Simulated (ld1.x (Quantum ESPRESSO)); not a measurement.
# Hf: generating and testing an ultrasoft potential

Aim: build the potential from the settings below, then test how well it stands in for the atom: other configurations, scattering, ghost states and the plane-wave cutoff that it needs.

Program: ld1.x (Quantum ESPRESSO) 7.5. Reference atom: PBE, scalar-relativistic, spherical and spin-unpolarised. All values are calculated.

## (1) The design

Typed settings, in words:

* element: hafnium (Hf, Z = 72)
* type: ultrasoft
* frozen core: [Xe] 4f14
* valence charge: 4
* reference configuration: 5d2 6s2 6p0
* partial waves: 6s (bound): rcut 2.60, rcutus 3.05 bohr; 6s channel at 2.05 Ry: rcut 2.60, rcutus 3.05 bohr; 6p (bound, empty): rcut 2.50, rcutus 3.20 bohr; 6p channel at 3.9 Ry: rcut 2.50, rcutus 3.20 bohr; 5d (bound): rcut 2.60, rcutus 2.95 bohr; 5d channel at 0.4 Ry: rcut 2.60, rcutus 2.95 bohr
* local potential: all-electron potential smoothed inside 2.30 bohr (lloc = -2)
* core correction: not asked for
* augmentation charge: built from norm-conserving waves at rcut, not smoothed further

The outer shells as boxes (Hund's rule for the drawing; the calculation is spin-unpolarised):

```
[Xe] core
4f [↑↓][↑↓][↑↓][↑↓][↑↓][↑↓][↑↓]
5d [↑ ][↑ ][  ][  ][  ]
6s [↑↓]
6p [  ][  ][  ]
```

## (2) Generating the potential

Input file Hf.in:

```
 &input
   title='Hf', zed=72., rel=1, dft='PBE', iswitch=3,
   config='[Xe] 4f14 5d2 6s2 6p0',
   nld=3, rlderiv=3.50, eminld=-2.0, emaxld=5.0, deld=0.02
 /
 &inputp
   pseudotype=3, tm=.true., lloc=-2, rcloc=2.30,
   nlcc=.false.,
   file_pseudopw='Hf.UPF', file_wfcaegen='ae.wfc', file_wfcncgen='nc.wfc', file_beta='beta', file_chi='chi', file_wfcusgen='us.wfc'
 /
6
6S  1  0   2.00   0.00  2.60  3.05  0.0
6S  1  0   0.00   2.05  2.60  3.05  0.0
6P  2  1   0.00   0.00  2.50  3.20  0.0
6P  2  1   0.00   3.90  2.50  3.20  0.0
5D  3  2   2.00   0.00  2.60  2.95  0.0
5D  3  2   0.00   0.40  2.60  2.95  0.0
 &test
   configts(1)='5d2 6s2 6p0'
 /
```

Launch:

```bash
$ ld1.x < Hf.in > Hf.out
```

The output, Hf.out (without the banner and most projector matrices):

```text
     Program LD1 v.7.5
     --------------------------- All-electron run ----------------------------

     Hf
     scalar relativistic calculation

     atomic number is 72.00
     dft =PBE   lsd =0 sic =0 latt =0  beta=0.20 tr2=1.0E-14
     Exchange-correlation= PBE
                           (   1   4   3   4   0   0   0)
     mesh =1271 r(mesh) =  99.31870 a.u. xmin = -7.00 dx = 0.01250
     1 Ry =  13.60569312 eV, c = 137.03599908

     n l     nl                  e(Ry)          e(Ha)          e(eV)
     1 0     1S 1( 2.00)     -4798.6110     -2399.3055    -65288.4286
     2 0     2S 1( 2.00)      -820.6457      -410.3228    -11165.4529
     2 1     2P 1( 6.00)      -720.5158      -360.2579     -9803.1172
     3 0     3S 1( 2.00)      -186.9869       -93.4935     -2544.0869
     3 1     3P 1( 6.00)      -157.0786       -78.5393     -2137.1631
     4 0     4S 1( 2.00)       -37.6716       -18.8358      -512.5485
     4 1     4P 1( 6.00)       -27.8617       -13.9309      -379.0778
     3 2     3D 1(10.00)      -121.7032       -60.8516     -1655.8558
     5 0     5S 1( 2.00)        -4.9256        -2.4628       -67.0155
     5 1     5P 1( 6.00)        -2.6146        -1.3073       -35.5735
     4 2     4D 1(10.00)       -15.1900        -7.5950      -206.6705
     4 3     4F 1(14.00)        -1.2373        -0.6187       -16.8347
     5 2     5D 1( 2.00)        -0.1976        -0.0988        -2.6887
     6 0     6S 1( 2.00)        -0.3754        -0.1877        -5.1082
     6 1     6P 1( 0.00)        -0.1026        -0.0513        -1.3962

     final scf error:  9.5E-15 reached in  28 iterations

     Etot =  -30156.442974 Ry,  -15078.221487 Ha, -410299.308784 eV

     Ekin =   33046.727666 Ry,   16523.363833 Ha,  449623.635342 eV
     Encl =  -74400.522534 Ry,  -37200.261267 Ha,-1012270.677782 eV
     Eh   =   11812.508265 Ry,    5906.254132 Ha,  160717.362466 eV
     Exc  =    -615.156371 Ry,    -307.578186 Ha,   -8369.628810 eV

     normalization and overlap integrals

     s(1S/1S) =  1.000000  <r> =   0.0190  <r2> =    0.0005  r(max) =   0.0120
     s(2S/2S) =  1.000000  <r> =   0.0804  <r2> =    0.0076  r(max) =   0.0679
     s(2P/2P) =  1.000000  <r> =   0.0717  <r2> =    0.0063  r(max) =   0.0556
     s(3S/3S) =  1.000000  <r> =   0.2086  <r2> =    0.0498  r(max) =   0.1917
     s(3P/3P) =  1.000000  <r> =   0.2085  <r2> =    0.0504  r(max) =   0.1893
     s(4S/4S) =  1.000000  <r> =   0.4682  <r2> =    0.2475  r(max) =   0.4375
     s(4P/4P) =  1.000000  <r> =   0.4976  <r2> =    0.2818  r(max) =   0.4599
     s(3D/3D) =  1.000000  <r> =   0.1890  <r2> =    0.0419  r(max) =   0.1550
     s(5S/5S) =  1.000000  <r> =   1.1348  <r2> =    1.4495  r(max) =   1.0109
     s(5P/5P) =  1.000000  <r> =   1.3423  <r2> =    2.0507  r(max) =   1.1599
     s(4D/4D) =  1.000000  <r> =   0.5352  <r2> =    0.3323  r(max) =   0.4716
     s(4F/4F) =  1.000000  <r> =   0.6773  <r2> =    0.5953  r(max) =   0.4542
     s(5D/5D) =  1.000000  <r> =   2.5139  <r2> =    7.9530  r(max) =   1.6876
     s(6S/6S) =  1.000000  <r> =   3.4500  <r2> =   13.5887  r(max) =   2.8888
     s(6P/6P) =  1.000000  <r> =   5.1293  <r2> =   30.7367  r(max) =   4.0484

     ------------------------ End of All-electron run ------------------------

     --------------------- Generating US pseudopotential ---------------------

      Generating local potential from pseudized AE potential:
      Matching radius rcloc =   2.3000
      Enforcing V''(0)=0 (lloc=-2)

      Local pseudo, rcloc= 2.278 Estimated cut-off energy=     6.35 Ry

      Wfc   6S  rcut= 2.581  Using Troullier-Martins method
      Wfc-us  6S rcutus= 3.075  Estimated cut-off energy=     4.80 Ry

      Wfc   6S  rcut= 2.581  Using Troullier-Martins method
      Wfc-us  6S rcutus= 3.075  Estimated cut-off energy=    10.13 Ry

      Wfc   6P  rcut= 2.518  Using Troullier-Martins method
      Wfc-us  6P rcutus= 3.233  Estimated cut-off energy=     6.82 Ry

      Wfc   6P  rcut= 2.518  Using Troullier-Martins method
      Wfc-us  6P rcutus= 3.233  Estimated cut-off energy=    15.31 Ry

      Wfc   5D  rcut= 2.581  Using Troullier-Martins method
      Wfc-us  5D rcutus= 2.925  Estimated cut-off energy=    13.48 Ry

      Wfc   5D  rcut= 2.581  Using Troullier-Martins method
      Wfc-us  5D rcutus= 2.925  Estimated cut-off energy=    20.42 Ry

     ------------------- End of pseudopotential generation -------------------

     [... the all-electron block is printed once more ...]


     Computing logarithmic derivative in   3.50645
     Message from routine run_pseudo:
     Warning: convergence not achieved
     Computing logarithmic derivative in   3.50645
     Computing the partial wave expansion
     R is outside the sphere for l=    0 j= 0.00
     R is outside the sphere for l=    0 j= 0.00
     R is outside the sphere for l=    1 j= 0.00
     R is outside the sphere for l=    1 j= 0.00
     R is outside the sphere for l=    2 j= 0.00
     R is outside the sphere for l=    2 j= 0.00

     ---------------------- Testing the pseudopotential ----------------------

     Hf
     scalar relativistic calculation

     atomic number is 72.00   valence charge is  4.00
     dft =PBE   lsd =0 sic =0 latt =0  beta=0.20 tr2=1.0E-14
     mesh =1271 r(mesh) =  99.31870 xmin = -7.00 dx = 0.01250

     n l     nl             e AE (Ry)        e PS (Ry)    De AE-PS (Ry)
     3 2     5D   1( 2.00)       -0.19761       -0.19761        0.00000
     1 0     6S   1( 2.00)       -0.37544       -0.37544        0.00000
     2 1     6P   1( 0.00)       -0.10262       -0.10262       -0.00000

     eps = 7.2E-11  iter =201

     Etot =  -30156.442974 Ry,  -15078.221487 Ha, -410299.308784 eV
     Etotps =    -5.519532 Ry,      -2.759766 Ha,     -75.097062 eV

     Ekin =       2.976504 Ry,       1.488252 Ha,      40.497401 eV
     Encl =     -12.985485 Ry,      -6.492743 Ha,    -176.676526 eV
     Ehrt =       4.854024 Ry,       2.427012 Ha,      66.042357 eV
     Ecxc =      -1.641167 Ry,      -0.820583 Ha,     -22.329211 eV
     Epseu=       1.276592 Ry,       0.638296 Ha,      17.368916 eV

     ---------------------- End of pseudopotential test ----------------------
```

Wall time 2.6 s (1 thread of Intel Xeon Platinum 8488C, shared host). (Generation and the later configuration tests together.)

All-electron and pseudo partial waves u(r) = r·R(r), from the program's wave files:

| r (bohr) | 6s AE | 6s PS |
| --- | --- | --- |
| 0.160 | -0.1181 | 0.0453 |
| 0.320 | 0.1492 | 0.0906 |
| 0.480 | 0.0858 | 0.1359 |
| 0.640 | -0.1356 | 0.1810 |
| 0.800 | -0.2649 | 0.2259 |
| 0.960 | -0.2709 | 0.2703 |
| 1.120 | -0.1923 | 0.3141 |
| 1.280 | -0.0717 | 0.3567 |
| 1.440 | 0.0609 | 0.3978 |
| 1.600 | 0.1874 | 0.4368 |
| 1.760 | 0.2988 | 0.4733 |
| 1.920 | 0.3915 | 0.5066 |
| 2.080 | 0.4652 | 0.5361 |
| 2.240 | 0.5211 | 0.5612 |
| 2.400 | 0.5613 | 0.5815 |
| 2.560 | 0.5878 | 0.5964 |
| 2.720 | 0.6028 | 0.6055 |
| 2.880 | 0.6082 | 0.6086 |
| 3.040 | 0.6055 | 0.6055 |
| 3.200 | 0.5963 | 0.5963 |
| 3.360 | 0.5819 | 0.5819 |
| 3.520 | 0.5635 | 0.5635 |
| 3.680 | 0.5419 | 0.5419 |
| 3.840 | 0.5182 | 0.5182 |
| 4.000 | 0.4931 | 0.4931 |
| 4.160 | 0.4670 | 0.4670 |

## (3) Transferability test

Input file Hf.test.in:

```
 &input
   title='Hf', zed=72., rel=1, dft='PBE', iswitch=2,
   config='[Xe] 4f14 5d2 6s2 6p0'
 /
 &test
   file_pseudo='Hf.UPF', nconf=8,
   configts(1)='5d2 6s2 6p0',
   configts(2)='5d2 6s1 6p0',
   configts(3)='5d2 6s0 6p0',
   configts(4)='5d1 6s0 6p0',
   configts(5)='5d2 6s0 6p2',
   configts(6)='5d2.5 6s1.5 6p0',
   configts(7)='5d2 6s1.5 6p0',
   configts(8)='5d1 6s2 6p1'
 /
```

Launch:

```bash
$ ld1.x < Hf.test.in > Hf.test.out
```

Hf.test.out, the pseudopotential blocks, each with the warnings that came before it:

```text
     Warning: convergence not achieved
     ---------------------- Testing the pseudopotential ----------------------

     Hf
     scalar relativistic calculation

     atomic number is 72.00   valence charge is  4.00
     dft =PBE   lsd =0 sic =0 latt =0  beta=0.20 tr2=1.0E-14
     mesh =1271 r(mesh) =  99.31870 xmin = -7.00 dx = 0.01250

     n l     nl             e AE (Ry)        e PS (Ry)    De AE-PS (Ry)
     3 2     5D   1( 2.00)       -0.19761       -0.19761        0.00000
     1 0     6S   1( 2.00)       -0.37544       -0.37544        0.00000
     2 1     6P   1( 0.00)       -0.10262       -0.10262       -0.00000

     eps = 7.0E-11  iter =201

     Etot =  -30156.442974 Ry,  -15078.221487 Ha, -410299.308784 eV
     Etotps =    -5.519532 Ry,      -2.759766 Ha,     -75.097062 eV

     Ekin =       2.976504 Ry,       1.488252 Ha,      40.497401 eV
     Encl =     -12.985485 Ry,      -6.492743 Ha,    -176.676526 eV
     Ehrt =       4.854024 Ry,       2.427012 Ha,      66.042357 eV
     Ecxc =      -1.641167 Ry,      -0.820583 Ha,     -22.329211 eV
     Epseu=       1.276592 Ry,       0.638296 Ha,      17.368916 eV

     ---------------------- End of pseudopotential test ----------------------
```

7 tests gave no usable energy difference (5d2 6s1 6p0; 5d2 6s0 6p0; 5d1 6s0 6p0; 5d2 6s0 6p2; others); the test run stopped with "negative rho".

## (4) Does it scatter like the atom?

Taken from the files of the generation run. The phase is arctan(r·u′/u) with u = r·R, unwrapped, with energies in Ry. A pole is an energy at which the radial function vanishes at the test radius. The pseudo phase is shifted by a multiple of π to meet the all-electron one at the reference energy. Levels narrower than the energy grid can be missing from the poles. The last column is the largest difference on the grid between −1 and +1 Ry.

```tsv
channel	radius (bohr)	reference (Ry)	poles AE	poles PS	window around the reference with phases within 0.05 rad (Ry)	largest difference near zero (rad)
s	3.51	-0.38	0.54	0.24, 0.87, 4.96	below 0.2	3.073
p	3.51	-0.10	1.51	1.56, 3.40	below 2.8	0.003
d	3.51	-0.20	0.06, 3.33	0.09, 0.31	below 0.3	3.059
```

Phases (rad) along the scan:

| E (Ry) | s AE | s PS | p AE | p PS |
| --- | --- | --- | --- | --- |
| -2.00 | 1.321 | 1.320 | 1.355 | 1.349 |
| -1.52 | 1.254 | 1.253 | 1.312 | 1.309 |
| -1.04 | 1.093 | 1.089 | 1.240 | 1.238 |
| -0.56 | 0.230 | 0.224 | 1.079 | 1.078 |
| -0.08 | -1.275 | -1.287 | 0.429 | 0.429 |
| 0.40 | -1.534 | -4.218 | -1.051 | -1.051 |
| 0.88 | -1.642 | -4.715 | -1.418 | -1.415 |
| 1.36 | -1.731 | -4.795 | -1.544 | -1.538 |
| 1.84 | -1.861 | -4.866 | -1.620 | -1.609 |
| 2.32 | -2.216 | -4.970 | -1.689 | -1.666 |
| 2.80 | -3.706 | -5.230 | -1.782 | -1.730 |
| 3.28 | -4.382 | -6.610 | -1.986 | -1.863 |
| 3.76 | -4.548 | -7.539 | -2.966 | -5.118 |
| 4.24 | -4.623 | -7.730 | -4.257 | -5.819 |
| 4.72 | -4.669 | -7.820 | -4.506 | -7.216 |

## (5) Plane-wave convergence, by spherical Bessel functions

A separate test, outside the generator: the pseudo-atom's Hamiltonian at the reference potential is diagonalised in spherical Bessel functions j_l(qr) that vanish at 20 bohr, with q² up to the cutoff.

Even at 400 Ry an occupied level stays 83 mRy from its reference, so no cutoffs are read; the levels have long settled, so the basis size isn't the cause: the level found isn't the valence state, or the test fails for this file. The ghost test is not conclusive.

## (6) Outcome

| quantity | value |
| --- | --- |
| cutoffs | not determined |
| bound ghosts | not determined |
| configuration tests | no usable energy difference |
| largest phase difference near zero energy, channels read | 3.073 rad |
| lowest eigenvalue of the overlap (Bessel basis) | 0.528 (s) |

**Reading.** Even at 400 Ry an occupied level stays 83 mRy from its reference, so no cutoffs are read; the levels have long settled, so the basis size isn't the cause: the level found isn't the valence state, or the test fails for this file. Ghosts could not be judged. Near zero energy the largest phase difference among the channels read is 3.07 rad, in the s channel. A step near π is an extra or missing state, not a misfit of shape. These are tests on the free atom; a crystal test is still owed.
